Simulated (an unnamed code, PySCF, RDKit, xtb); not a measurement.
**C4H9GeNS: which of the isomers drawn lies lowest?**

Which of a sample of isomers of C4H9GeNS is the most stable in the gas at 298.15 K, and what are its properties? The sample is small against all isomers, and the most stable one of this formula need not be in it.

The funnel: GFN2-xTB relaxations, single points with a density functional, relaxations at PBE0-D3(BJ)/def2-SVP, harmonic vibrations (at GFN2-xTB), and a last energy at a higher level. All values are calculated.

### Step 1. Candidates

Isomers were taken from a list of plausible structures; this is a sample, not all of them. That gives 6 candidates.

| label | SMILES | spin |
| --- | --- | --- |
| c224 | C[C@H](CS)[GeH2][C]#N | singlet |
| c521 | C#CCC[S][GeH2][NH2] | singlet |
| c593 | S=C1CCC[N]1[GeH3] | singlet |
| c650 | [NH2][Ge@@H]1[CH2]C=CS[CH2]1 | singlet |
| c828 | C=[CH][Ge@H]([N]=C)[S]C | singlet |
| c842 | C[CH2][Ge@H]([SH])[CH2]C#N | singlet |

Candidates are built by distance geometry, with a force field where one applies, in up to four conformers (letters a to d).

### Step 2. Search with GFN2-xTB

All 19 starts are relaxed the same way. One of them, c842c (taken from a list of plausible isomers, embedded by distance geometry and UFF), in full:

Contents of start.xyz:

```xyz
16
c842c
C     -0.962800    -1.988065     1.124268
C      0.294168    -2.240535     0.336832
C     -0.470019    -0.002807    -1.788404
C      0.091295     1.117503    -2.521290
Ge     0.944726    -0.670386    -0.605018
N      0.459103     2.016669    -3.183236
S      1.522034     0.896362     0.869976
H     -1.772675    -1.596364     0.490452
H     -1.267644    -2.895967     1.651379
H     -0.734329    -1.178874     1.893878
H      0.049596    -3.053898    -0.446180
H      1.084805    -2.656557     0.991194
H      2.199637    -1.022999    -1.436966
H      1.892019     1.767169    -0.074873
H     -0.756848    -0.802416    -2.461254
H     -1.308955     0.339479    -1.164150
```

The run is started by

```
$ xtb start.xyz --gfn 2 --opt
```

The log of the run (excerpt; [...] marks lines left out):

```text
* xtb version 6.7.1
[...]
          :  # basis functions                  49          :
[...]
          :  # electrons                        40          :
[...]
          :  Hamiltonian                  GFN2-xTB          :
[...]
          :  net charge                          0          :
          :  unpaired electrons                  0          :
[...]
   *** convergence criteria satisfied after 13 iterations ***
[...]
   *** GEOMETRY OPTIMIZATION CONVERGED AFTER 16 ITERATIONS ***
[...]
   *** convergence criteria satisfied after 3 iterations ***
[...]
         ::                     SUMMARY                     ::
         :::::::::::::::::::::::::::::::::::::::::::::::::::::
         :: total energy             -21.225581102076 Eh    ::
         :: gradient norm              0.000511961381 Eh/a0 ::
         :: HOMO-LUMO gap              4.656107501873 eV    ::
         ::.................................................::
         :: SCC energy               -21.515576414550 Eh    ::
         :: -> isotropic ES            0.011464774894 Eh    ::
         :: -> anisotropic ES          0.003953313402 Eh    ::
         :: -> anisotropic XC          0.023521777385 Eh    ::
         :: -> dispersion             -0.012150027371 Eh    ::
         :: repulsion energy           0.289995312474 Eh    ::
         :: add. restraining           0.000000000000 Eh    ::
         :: total charge              -0.000000000000 e     ::
         :::::::::::::::::::::::::::::::::::::::::::::::::::::
[...]
        20        2.0000           -0.3908089             -10.6345 (HOMO)
        21                         -0.2197001              -5.9783 (LUMO)
[...]
          | TOTAL ENERGY              -21.225581102076 Eh   |
          | GRADIENT NORM               0.000511961381 Eh/α |
          | HOMO-LUMO GAP               4.656107501873 eV   |
           -------------------------------------------------
[...]
```

### Step 3. What the search left

19 of the 19 relaxations converged. 19 distinct structures remain:

| label | start | SMILES after | spin | energy (kcal/mol) |
| --- | --- | --- | --- | --- |
| c593a | drawn | S=C1CCC[N]1[GeH3] | singlet | 0.0 |
| c842c | drawn | C[CH2][Ge@H]([SH])[CH2]C#N | singlet | 29.9 |
| c842a | drawn | C[CH2][Ge@H]([SH])[CH2]C#N | singlet | 30.2 |
| c842b | drawn | C[CH2][Ge@H]([SH])[CH2]C#N | singlet | 30.3 |
| c842d | drawn | C[CH2][Ge@H]([SH])[CH2]C#N | singlet | 31.2 |
| c650a | drawn | [NH2][Ge@@H]1[CH2]C=CS[CH2]1 | singlet | 45.7 |
| c650b | drawn | [NH2][Ge@@H]1[CH2]C=CS[CH2]1 | singlet | 45.7 |
| c521d | drawn | C#CCC[S][GeH2][NH2] | singlet | 48.4 |
| c521a | drawn | C#CCC[S][GeH2][NH2] | singlet | 48.7 |
| c521b | drawn | C#CCC[S][GeH2][NH2] | singlet | 48.9 |
| c521c | drawn | C#CCC[S][GeH2][NH2] | singlet | 49.4 |
| c828c | drawn | C=[CH][Ge@H]([N]=C)[S]C | singlet | 54.0 |
| c828d | drawn | C=[CH][Ge@H]([N]=C)[S]C | singlet | 54.3 |
| c828b | drawn | C=[CH][Ge@H]([N]=C)[S]C | singlet | 54.3 |
| c828a | drawn | C=[CH][Ge@H]([N]=C)[S]C | singlet | 55.4 |
| c224c | drawn | C[C@H](CS)[GeH2][C]#N | singlet | 56.8 |
| c224d | drawn | C[C@H](CS)[GeH2][C]#N | singlet | 57.3 |
| c224b | drawn | C[C@H](CS)[GeH2][C]#N | singlet | 58.5 |
| c224a | drawn | C[C@H](CS)[GeH2][C]#N | singlet | 58.9 |

### Step 4. Second filter: single points

A choice of the minima (the low ones first, few conformers of a pattern, up to a cap) and the lowest that fell apart get a single point at r2SCAN-D4/def2-SVP on the tight-binding geometry, and one at HF/STO-3G for comparison. The lowest singlets are also tried as triplets at the same geometry (label ending in t). The first, c593a:

Contents of input.yaml:

```yaml
crystal:
  periodic: [false, false, false]
  atoms:
    - {symbol: C, position_ang: [0.092045, 0.134979, 0.127325]}
    - {symbol: C, position_ang: [-0.515193, 1.478696, 0.387187]}
    - {symbol: C, position_ang: [-0.257709, 2.220063, -0.929598]}
    - {symbol: C, position_ang: [0.970455, 1.503942, -1.506650]}
    - {symbol: Ge, position_ang: [1.698434, -1.443162, -1.398220]}
    - {symbol: N, position_ang: [0.891157, 0.170465, -0.936112]}
    - {symbol: S, position_ang: [-0.105687, -1.262934, 0.960726]}
    - {symbol: H, position_ang: [0.007831, 1.947495, 1.225240]}
    - {symbol: H, position_ang: [-1.569016, 1.402233, 0.649876]}
    - {symbol: H, position_ang: [-1.110013, 2.091815, -1.598160]}
    - {symbol: H, position_ang: [-0.083234, 3.284649, -0.789420]}
    - {symbol: H, position_ang: [0.966593, 1.453992, -2.596670]}
    - {symbol: H, position_ang: [1.898766, 1.989248, -1.183751]}
    - {symbol: H, position_ang: [2.629334, -1.861657, -0.316298]}
    - {symbol: H, position_ang: [2.465926, -1.018854, -2.620655]}
    - {symbol: H, position_ang: [0.643250, -2.428868, -1.752878]}
basis:
  gaussian: {orbitals: def2-SVP}
hamiltonian: {xc: r2scan, dispersion: d4}
scf: {lower_state_search: "off"}
```

The run is started by

```
$ dft run input.yaml --threads 4 --pin off --max-ram 7830MiB --events-out events.jsonl --progress --plain --runs-dir runs
```

The log of the run (excerpt; [...] marks lines left out):

```text
Warning: RAYON_NUM_THREADS=4 ignored (pool sized by the plan → 4); use --threads N
Functional definition: r2SCAN
  name "r2SCAN"
[...]
1882 factors; their error is unknown
[...]
mean field -73119.66526489 eV, -2687.0981361954 hartree, gradient 5.2e-6 eV, S^2 0.000000; 0 other end points of the search recorded, 0 dependent functions left out
reference -73119.66527679 eV, -2687.0981366328 hartree; 44, 44 occupied and 121, 121 virtual orbitals, 1882 factors
Total energy: -73119.79079060 eV, -2687.1027491802 hartree
Checks for a lower state left out: stability, starts, cluster_reference, orbital_swaps, neighbouring_geometries, increment
```

It took 2.9 s on 4 threads of Arm Neoverse V1, shared host; peak memory 0.26 GiB.

Relative energies in kcal/mol, each column from its lowest structure that stays in one piece:

| label | SMILES | spin | GFN2-xTB | HF/STO-3G | r2SCAN-D4/def2-SVP |
| --- | --- | --- | --- | --- | --- |
| c842a | C[CH2][Ge@H]([SH])[CH2]C#N | singlet | 30.2 | 0.0 | 0.0 |
| c842c | C[CH2][Ge@H]([SH])[CH2]C#N | singlet | 29.9 | 0.5 | 0.3 |
| c593a | S=C1CCC[N]1[GeH3] | singlet | 0.0 | 6.3 | 2.7 |
| c650a | [NH2][Ge@@H]1[CH2]C=CS[CH2]1 | singlet | 45.7 | 15.5 | 14.2 |
| c593at | S=C1CCC[N]1[GeH3] | triplet | – | – | 82.5 |
| c842at | C[CH2][Ge@H]([SH])[CH2]C#N | triplet | – | – | 128.2 |

### Step 5. Relaxing the best candidates

3 candidates are relaxed at PBE0-D3(BJ)/def2-SVP (chosen among the lowest in one piece, one conformer a pattern). The first, c842a:

Contents of input.yaml:

```yaml
basis:
  gaussian:
    orbitals: def2-SVP
crystal:
  periodic: [false, false, false]
  atoms:
    - {symbol: C, position_ang: [-1.079430, 1.476843, 0.930700]}
    - {symbol: C, position_ang: [-0.560970, 0.062358, 1.146187]}
    - {symbol: C, position_ang: [-1.329640, -0.945747, -1.919549]}
    - {symbol: C, position_ang: [-2.506883, -1.465234, -1.305721]}
    - {symbol: Ge, position_ang: [0.135971, -0.793308, -0.525987]}
    - {symbol: N, position_ang: [-3.436784, -1.870523, -0.775556]}
    - {symbol: S, position_ang: [1.827949, 0.322742, -1.444216]}
    - {symbol: H, position_ang: [-0.284030, 2.136374, 0.582971]}
    - {symbol: H, position_ang: [-1.885611, 1.485758, 0.197865]}
    - {symbol: H, position_ang: [-1.468893, 1.882941, 1.862129]}
    - {symbol: H, position_ang: [0.232272, 0.060177, 1.894613]}
    - {symbol: H, position_ang: [-1.363870, -0.575731, 1.514124]}
    - {symbol: H, position_ang: [0.680476, -2.187741, -0.260747]}
    - {symbol: H, position_ang: [1.181160, 1.480796, -1.437205]}
    - {symbol: H, position_ang: [-1.544526, 0.037136, -2.345024]}
    - {symbol: H, position_ang: [-1.002988, -1.609716, -2.721071]}
relax:
  f_tol: 0.006
hamiltonian:
  xc: {name: PBE0}
  dispersion: d3bj
scf:
  lower_state_search: "off"
```

The run is started by

```
$ dft run input.yaml --threads 4 --pin off --max-ram 7830MiB --events-out events.jsonl --progress --plain --runs-dir runs
```

The log of the run (excerpt; [...] marks lines left out):

```text
Warning: RAYON_NUM_THREADS=4 ignored (pool sized by the plan → 4); use --threads N
[...]
Functional definition: PBE0
  name "PBE0"
[...]
1817 factors; integrals over basis functions are off by at most 3.0e-4 eV
[...]
mean field -73106.38195944 eV, -2686.6099837239 hartree, gradient 6.0e-6 eV, S^2 0.000000; 0 other end points of the search recorded, 0 dependent functions left out
[...]
Atom 12 at     0.699106    -2.220174    -0.260831 Å, force    -0.000874     0.003581    -0.000775 eV/Å
Atom 13 at     1.140626     1.509926    -1.432297 Å, force    -0.001078     0.001396    -0.000156 eV/Å
Atom 14 at    -1.497952     0.086765    -2.266009 Å, force     0.000098     0.000264     0.000595 eV/Å
Atom 15 at    -0.975759    -1.558439    -2.694113 Å, force    -0.000188    -0.001036    -0.001406 eV/Å
Dipole moment:     0.350356     0.411015    -0.035849 e Å
Checks for a lower state left out: stability, starts, cluster_reference, orbital_swaps, neighbouring_geometries, increment
```

It took 26 s on 4 threads of Arm Neoverse V1, shared host; peak memory 0.5 GiB.

Energy change by step (eV): 0.0000, -0.0804, -0.0873, -0.0973, -0.0978, -0.0984, -0.0985.

After the run. Bond lengths: C1–C2 1.522 Å, C3–C4 1.445 Å, C2–Ge5 1.951 Å, C3–Ge5 1.991 Å, C4–N6 1.159 Å, Ge5–S7 2.231 Å, C1–H8 1.102 Å, C1–H9 1.102 Å, C1–H10 1.101 Å, C2–H11 1.102 Å, C2–H12 1.103 Å, Ge5–H13 1.537 Å, S7–H14 1.351 Å, C3–H15 1.101 Å, C3–H16 1.100 Å. Some angles: C1–C2–Ge5 113.9°, C3–C4–N6 176.4°, C4–C3–Ge5 110.2°, C2–Ge5–C3 109.0°, C2–Ge5–S7 112.6°, C3–Ge5–S7 107.4°, C1–C2–H11 111.3°, C1–C2–H12 110.9°, Ge5–C2–H11 107.2°, Ge5–C2–H12 106.1°.

### Step 6. Ranking at PBE0-D3(BJ)/def2-SVP

| label | spin | r2SCAN-D4/def2-SVP (kcal/mol) | PBE0-D3(BJ)/def2-SVP, relaxed (kcal/mol) | time |
| --- | --- | --- | --- | --- |
| c842a | singlet | 0.0 | 0.0 | 26 s |
| c593a | singlet | 2.7 | 0.5 | 34 s |
| c650a | singlet | 14.2 | 13.3 | 64 s |

c842a: Bond lengths: C1–C2 1.522 Å, C3–C4 1.445 Å, C2–Ge5 1.951 Å, C3–Ge5 1.991 Å, C4–N6 1.159 Å, Ge5–S7 2.231 Å, C1–H8 1.102 Å, C1–H9 1.102 Å, C1–H10 1.101 Å, C2–H11 1.102 Å, C2–H12 1.103 Å, Ge5–H13 1.537 Å, S7–H14 1.351 Å, C3–H15 1.101 Å, C3–H16 1.100 Å. Some angles: C1–C2–Ge5 113.9°, C3–C4–N6 176.4°, C4–C3–Ge5 110.2°, C2–Ge5–C3 109.0°, C2–Ge5–S7 112.6°, C3–Ge5–S7 107.4°, C1–C2–H11 111.3°, C1–C2–H12 110.9°, Ge5–C2–H11 107.2°, Ge5–C2–H12 106.1°.

c593a: Bond lengths: C1–C2 1.511 Å, C2–C3 1.527 Å, C3–C4 1.531 Å, C1–N6 1.345 Å, C4–N6 1.459 Å, Ge5–N6 1.881 Å, C1–S7 1.651 Å, C2–H8 1.104 Å, C2–H9 1.098 Å, C3–H10 1.101 Å, C3–H11 1.099 Å, C4–H12 1.100 Å, C4–H13 1.106 Å, Ge5–H14 1.531 Å, Ge5–H15 1.544 Å, Ge5–H16 1.530 Å. Some angles: C1–C2–C3 103.6°, C2–C1–N6 108.4°, C2–C1–S7 127.5°, N6–C1–S7 124.1°, C2–C3–C4 103.1°, C3–C4–N6 103.1°, C1–N6–C4 113.0°, C1–N6–Ge5 119.3°, C4–N6–Ge5 127.6°, C1–C2–H8 107.6°.

c650a: Bond lengths: C1–C2 1.488 Å, C2–C3 1.346 Å, C1–Ge5 1.960 Å, C4–Ge5 1.979 Å, Ge5–N6 1.836 Å, C3–S7 1.763 Å, C4–S7 1.826 Å, N6–H8 1.017 Å, N6–H9 1.016 Å, Ge5–H10 1.543 Å, C1–H11 1.097 Å, C1–H12 1.105 Å, C2–H13 1.096 Å, C3–H14 1.094 Å, C4–H15 1.100 Å, C4–H16 1.101 Å. Some angles: C1–C2–C3 123.5°, C2–C1–Ge5 107.5°, C2–C3–S7 123.8°, C1–Ge5–C4 101.9°, C1–Ge5–N6 107.9°, C4–Ge5–N6 114.6°, Ge5–C4–S7 114.7°, C3–S7–C4 102.6°, C1–C2–H13 118.6°, C3–C2–H13 117.9°.

### Step 7. Harmonic analysis of the finalists

The lowest few in one piece go on as finalists. In this search the thermal terms come from GFN2-xTB at its own nearest minimum. The first, c842a:

Contents of start.xyz:

```xyz
16
c842a
C     -1.077438     1.454629     0.884215
C     -0.568716     0.037273     1.106082
C     -1.313688    -0.921090    -1.863691
C     -2.519221    -1.448105    -1.266877
Ge     0.135916    -0.810710    -0.503515
N     -3.454731    -1.862893    -0.721921
S      1.816832     0.340081    -1.413930
H     -0.278395     2.123023     0.525579
H     -1.898000     1.484326     0.149769
H     -1.466988     1.889397     1.817602
H      0.229856     0.012529     1.864369
H     -1.377245    -0.619414     1.469081
H      0.699106    -2.220174    -0.260831
H      1.140626     1.509926    -1.432297
H     -1.497952     0.086765    -2.266009
H     -0.975759    -1.558439    -2.694113
```

The run is started by

```
$ xtb start.xyz --gfn 2 --ohess tight
```

The log of the run (excerpt; [...] marks lines left out):

```text
[...]
         ::                     SUMMARY                     ::
         :::::::::::::::::::::::::::::::::::::::::::::::::::::
         :: total energy             -21.225150975287 Eh    ::
         :: gradient norm              0.000355730981 Eh/a0 ::
         :: HOMO-LUMO gap              4.515137418141 eV    ::
         ::.................................................::
         :: SCC energy               -21.514997603274 Eh    ::
         :: -> isotropic ES            0.012165297784 Eh    ::
         :: -> anisotropic ES          0.003341125013 Eh    ::
         :: -> anisotropic XC          0.023721492353 Eh    ::
         :: -> dispersion             -0.012317767938 Eh    ::
         :: repulsion energy           0.289846627987 Eh    ::
         :: add. restraining           0.000000000000 Eh    ::
         :: total charge              -0.000000000000 e     ::
         :::::::::::::::::::::::::::::::::::::::::::::::::::::
[...]
          | TOTAL ENERGY              -21.225150975287 Eh   |
          | TOTAL ENTHALPY            -21.098372092291 Eh   |
          | TOTAL FREE ENERGY         -21.148410167839 Eh   |
          | GRADIENT NORM               0.000355810683 Eh/α |
[...]
```

### Step 8. Zero-point energy and free-energy terms

As xtb prints them, at 298.15 K, with its own treatment of low modes:

| label | SMILES | spin | lowest mode (cm⁻¹) | zero-point (kcal/mol) | G − E (kcal/mol) |
| --- | --- | --- | --- | --- | --- |
| c842a | C[CH2][Ge@H]([SH])[CH2]C#N | singlet | 26 | 71.9 | 48.2 |
| c593a | S=C1CCC[N]1[GeH3] | singlet | 96 | 74.1 | 52.7 |
| c650a | [NH2][Ge@@H]1[CH2]C=CS[CH2]1 | singlet | 50 | 73.9 | 52.1 |

### Step 9. The final energy

Single points at CCSD(T)/def2-SVP + MP2/def2-TZVPP - MP2/def2-SVP on the refined geometries decide the order.

c842a, CCSD(T)/def2-SVP:

Contents of input.yaml:

```yaml
crystal:
  periodic: [false, false, false]
  atoms:
    - {symbol: C, position_ang: [-1.077438, 1.454629, 0.884215]}
    - {symbol: C, position_ang: [-0.568716, 0.037273, 1.106082]}
    - {symbol: C, position_ang: [-1.313688, -0.921090, -1.863691]}
    - {symbol: C, position_ang: [-2.519221, -1.448105, -1.266877]}
    - {symbol: Ge, position_ang: [0.135916, -0.810710, -0.503515]}
    - {symbol: N, position_ang: [-3.454731, -1.862893, -0.721921]}
    - {symbol: S, position_ang: [1.816832, 0.340081, -1.413930]}
    - {symbol: H, position_ang: [-0.278395, 2.123023, 0.525579]}
    - {symbol: H, position_ang: [-1.898000, 1.484326, 0.149769]}
    - {symbol: H, position_ang: [-1.466988, 1.889397, 1.817602]}
    - {symbol: H, position_ang: [0.229856, 0.012529, 1.864369]}
    - {symbol: H, position_ang: [-1.377245, -0.619414, 1.469081]}
    - {symbol: H, position_ang: [0.699106, -2.220174, -0.260831]}
    - {symbol: H, position_ang: [1.140626, 1.509926, -1.432297]}
    - {symbol: H, position_ang: [-1.497952, 0.086765, -2.266009]}
    - {symbol: H, position_ang: [-0.975759, -1.558439, -2.694113]}
basis:
  gaussian:
    orbitals: def2-SVP
correlation:
  method: ccsd_t
  frozen_orbitals: {Ge: 9, H: 0, S: 5, "N": 1, C: 1}
```

The run is started by

```
$ dft run input.yaml --threads 4 --pin off --max-ram 7830MiB --events-out events.jsonl --progress --plain --runs-dir runs
```

The log of the run (excerpt; [...] marks lines left out):

```text
Warning: RAYON_NUM_THREADS=4 ignored (pool sized by the plan → 4); use --threads N
Functional definition: HF
  name "HF"
[...]
1671 factors; integrals over basis functions are off by at most 1.2e-3 eV
[...]
mean field -73022.90585573 eV, -2683.5422934949 hartree, gradient 1.3e-6 eV, S^2 0.000000; 0 other end points of the search recorded, 0 dependent functions left out
19 core orbitals not correlated: weight in the atoms' cores, before any rotation towards them, 1.000 or more for the frozen orbitals, at most 0.000 for the correlated occupied ones
reference -73022.90585573 eV, -2683.5422934949 hartree; 25, 25 occupied and 121, 121 virtual orbitals, 1671 factors
second order -29.14113929 eV of doubles, -0.00000000 eV of singles
cycle   1  -29.67663987 eV  change   -5.4e-1 eV  update   1.3e-1
[...]
cycle   9  -30.74072134 eV  change   -1.6e-6 eV  update   1.7e-5
perturbative correction -1.06448236 eV, -0.0391190052 hartree
Total energy: -73054.71105943 eV, -2684.7111131725 hartree
```

Wall time 70 s (4 threads of Arm Neoverse V1, shared host); peak memory 1.8 GiB.

### Step 10. c842a at MP2/def2-TZVPP

Contents of input.yaml:

```yaml
crystal:
  periodic: [false, false, false]
  atoms:
    - symbol: C
      position_ang: [-1.077438, 1.454629, 0.884215]
    - symbol: C
      position_ang: [-0.568716, 0.037273, 1.106082]
    - symbol: C
      position_ang: [-1.313688, -0.921090, -1.863691]
    - symbol: C
      position_ang: [-2.519221, -1.448105, -1.266877]
    - symbol: Ge
      position_ang: [0.135916, -0.810710, -0.503515]
    - symbol: "N"
      position_ang: [-3.454731, -1.862893, -0.721921]
    - symbol: S
      position_ang: [1.816832, 0.340081, -1.413930]
    - symbol: H
      position_ang: [-0.278395, 2.123023, 0.525579]
    - symbol: H
      position_ang: [-1.898000, 1.484326, 0.149769]
    - symbol: H
      position_ang: [-1.466988, 1.889397, 1.817602]
    - symbol: H
      position_ang: [0.229856, 0.012529, 1.864369]
    - symbol: H
      position_ang: [-1.377245, -0.619414, 1.469081]
    - symbol: H
      position_ang: [0.699106, -2.220174, -0.260831]
    - symbol: H
      position_ang: [1.140626, 1.509926, -1.432297]
    - symbol: H
      position_ang: [-1.497952, 0.086765, -2.266009]
    - symbol: H
      position_ang: [-0.975759, -1.558439, -2.694113]
basis:
  gaussian:
    orbitals: def2-TZVPP
correlation:
  method: mp2
  frozen_orbitals: {Ge: 9, H: 0, S: 5, "N": 1, C: 1}
```

The run is started by

```
$ dft run input.yaml --threads 4 --pin off --max-ram 7830MiB --events-out events.jsonl --progress --plain --runs-dir runs
```

The log of the run (excerpt; [...] marks lines left out):

```text
Warning: RAYON_NUM_THREADS=4 ignored (pool sized by the plan → 4); use --threads N
[... 2 set-up lines as earlier in the session ...]
[...]
2197 factors; integrals over basis functions are off by at most 1.0e-3 eV
[...]
mean field -73040.36024274 eV, -2684.1837303865 hartree, gradient 2.4e-6 eV, S^2 0.000000; 0 other end points of the search recorded, 0 dependent functions left out
19 core orbitals not correlated: weight in the atoms' cores, before any rotation towards them, 1.000 or more for the frozen orbitals, at most 0.000 for the correlated occupied ones
reference -73040.36024274 eV, -2684.1837303865 hartree; 25, 25 occupied and 327, 327 virtual orbitals, 2197 factors
second order -35.35276700 eV of doubles, -0.00000000 eV of singles
Total energy: -73075.71300975 eV, -2685.4829206109 hartree
```

It took 15 s on 4 threads of Arm Neoverse V1, shared host; peak memory 1.5 GiB.

(Part 1 of 2 ends here.)
